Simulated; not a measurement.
**Cs4N3: from a guess to a relaxed structure**

Where does this trial cell of Cs4N3 go when cell and atoms are let free?

Program: an electronic-structure code. Level of theory: DFT PBE, scalar-relativistic, plane waves, PAW. These are calculated values, not measurements.

2 further runs of the same task are left out: 1 that didn't finish, 1 set aside as unsound or not needed.

## Step 1: The system as given

The structure is cubic, space group Pm-3m (No. 221). Conventional cell: a = 6.539 Å, b = 6.539 Å, c = 6.539 Å, α = 90.00°, β = 90.00°, γ = 90.00°. Around Cs (site symmetry 4/mmm) lie 4 N at 3.27 Å. Cs (site symmetry m-3m) is surrounded by 6 N at 3.27 Å. N (site symmetry 4/mmm) is surrounded by 6 Cs at 3.27 Å.

Coordinates:

```cif
data_structure
_symmetry_space_group_name_H-M 'Pm-3m'
_symmetry_Int_Tables_number 221
_cell_length_a 6.5386
_cell_length_b 6.5386
_cell_length_c 6.5386
_cell_angle_alpha 90.000
_cell_angle_beta 90.000
_cell_angle_gamma 90.000
_cell_volume 279.54
loop_
_atom_site_label
_atom_site_type_symbol
_atom_site_symmetry_multiplicity
_atom_site_Wyckoff_symbol
_atom_site_fract_x
_atom_site_fract_y
_atom_site_fract_z
_atom_site_occupancy
Cs1 Cs 3 d 0.50000 0.00000 0.00000 1
Cs2 Cs 1 b 0.50000 0.50000 0.50000 1
N1 N 3 c 0.00000 0.50000 0.50000 1
```

The cell is invented: random cell by space group and Wyckoff sites (Pm-3m, No. 221). Its size is a rough estimate.

## Step 2: The guess as it stands, on a coarse mesh

The input, input.yaml:

```yaml
crystal:
  lattice:
    - [6.53855771, 0.0, 0.0]
    - [0.0, 6.53855771, 0.0]
    - [0.0, 0.0, 6.53855771]
  atoms:
    - { symbol: Cs, position: [0.5, 0.0, 0.0] }
    - { symbol: Cs, position: [0.0, 0.5, 0.0] }
    - { symbol: Cs, position: [0.0, 0.0, 0.5] }
    - { symbol: Cs, position: [0.5, 0.5, 0.5] }
    - { symbol: "N", position: [0.0, 0.5, 0.5] }
    - { symbol: "N", position: [0.5, 0.0, 0.5] }
    - { symbol: "N", position: [0.5, 0.5, 0.0] }
basis:
  ecutwfc: 420
kpoints:
  mp_grid: { grid: [4, 4, 4] }
hamiltonian:
  xc: pbe
scf:
  occupations: { method: gaussian, width: 0.1 }
  lower_state_search: "off"
output:
  forces: true
  stress: true
  eigenvalues: true
```

The run is started by

```
> dft run input.yaml --threads 1 --pin off --max-ram 2048MiB --backend cpu --events-out ev --progress --plain --runs-dir out
```

Standard output, cut to the lines that bear on the results:

```text
[...]
SCF converged after 8 iterations
Free energy (F): -23825.345864 eV
[...]
E sigma→0 (E₀):  -23825.300968 eV
Entropy (-TS):   -0.089792 eV (-12.827 meV/atom)
Fermi energy:    3.659728 eV
[...]
--- Forces (eV/Å), atoms counted from 1 ---
  atom   1  Cs    -0.00000000    -0.00000000     0.00000000
  atom   2  Cs     0.00000000    -0.00000000    -0.00000000
  atom   3  Cs     0.00000000    -0.00000000    -0.00000000
  atom   4  Cs     0.00000000     0.00000000    -0.00000000
  atom   5  N      0.00000000     0.00000000    -0.00000000
  atom   6  N     -0.00000000    -0.00000000    -0.00000000
  atom   7  N      0.00000000    -0.00000000     0.00000000
[...]
--- Stress (GPa, compression-positive) ---
       -2.293927       0.000000       0.000000
        0.000000      -2.293927       0.000000
        0.000000       0.000000      -2.293927
  P = ⅓ Tr σ = -2.2939 GPa (-22.939 kbar)
--- Band table (eV; the first three rows and the last of 10) ---
[...]
```

Wall time 7.8 s (1 thread of Arm Neoverse V1, shared host); peak memory 0.46 GiB.

From the probe: pressure -2.3 GPa, largest force 0.00 eV/Å, gap on this mesh none (metal). A guess like this is first relaxed loosely on the coarse mesh.

## Step 3: Spin check on a coarse mesh

Changes to input.yaml since step 2:

```diff
@@ -10,5 +10,5 @@
     - { symbol: Cs, position: [0.5, 0.5, 0.5] }
-    - { symbol: "N", position: [0.0, 0.5, 0.5] }
-    - { symbol: "N", position: [0.5, 0.0, 0.5] }
-    - { symbol: "N", position: [0.5, 0.5, 0.0] }
+    - { symbol: "N", position: [0.0, 0.5, 0.5], spin: 1.0 }
+    - { symbol: "N", position: [0.5, 0.0, 0.5], spin: 1.0 }
+    - { symbol: "N", position: [0.5, 0.5, 0.0], spin: 1.0 }
 basis:
@@ -26 +26,4 @@
   eigenvalues: true
+  populations: true
+magnetization:
+  spin_polarized: true
```

The run is started by

```
> dft run input.yaml --threads 1 --pin off --max-ram 2048MiB --backend cpu --events-out ev --progress --plain --runs-dir out
```

Standard output, cut to the lines that bear on the results:

```text
[...]
SCF converged after 15 iterations
Magnetization: 5.0215 μB (28.0108 up, 22.9892 down)
Absolute magnetization: 5.3518 μB (∫|ρ↑−ρ↓|, with the PAW one-centre terms)
Spin contamination: 0.1302 ħ² per cell (⟨S²⟩ above its minimum at these occupations)
[...]
        0.000000       0.000000      -1.165753
  P = ⅓ Tr σ = -1.1658 GPa (-11.658 kbar)
--- Band table (eV; the first three rows and the last of 20) ---
[...]
--- Löwdin populations: 7 sites ---
  site symbol       q [e]    m [muB]
     0     Cs      8.2365    -0.0643
     1     Cs      8.2365    -0.0643
     2     Cs      8.2365    -0.0643
     3     Cs      8.2028    -0.0036
     4      N      5.8666     1.7576
     5      N      5.8666     1.7576
     6      N      5.8666     1.7576
  spilling = 0.009566 (of n_electrons = 51.000000)
```

Wall time 24 s (1 thread of Arm Neoverse V1, shared host); peak memory 0.55 GiB.

Site by site:

| atom | moment in the atom's sphere (μB) | Löwdin electrons |
| --- | --- | --- |
| Cs1 | 0.01 | 8.24 |
| Cs2 | 0.01 | 8.24 |
| Cs3 | 0.01 | 8.24 |
| Cs4 | 0.07 | 8.20 |
| N5 | 1.61 | 5.87 |
| N6 | 1.61 | 5.87 |
| N7 | 1.61 | 5.87 |

The Löwdin counts miss 0.49 of the 51 electrons, which the atomic orbitals do not span, so they are no charges.

The same cell is solved with trial moments on N. The largest site moment that stays is 1.61 μB and the cell's total 5.02 μB. The workflow keeps spin only above 0.25 μB on a site, so spin is kept from here on.

(Part 1 of 4 ends here.)
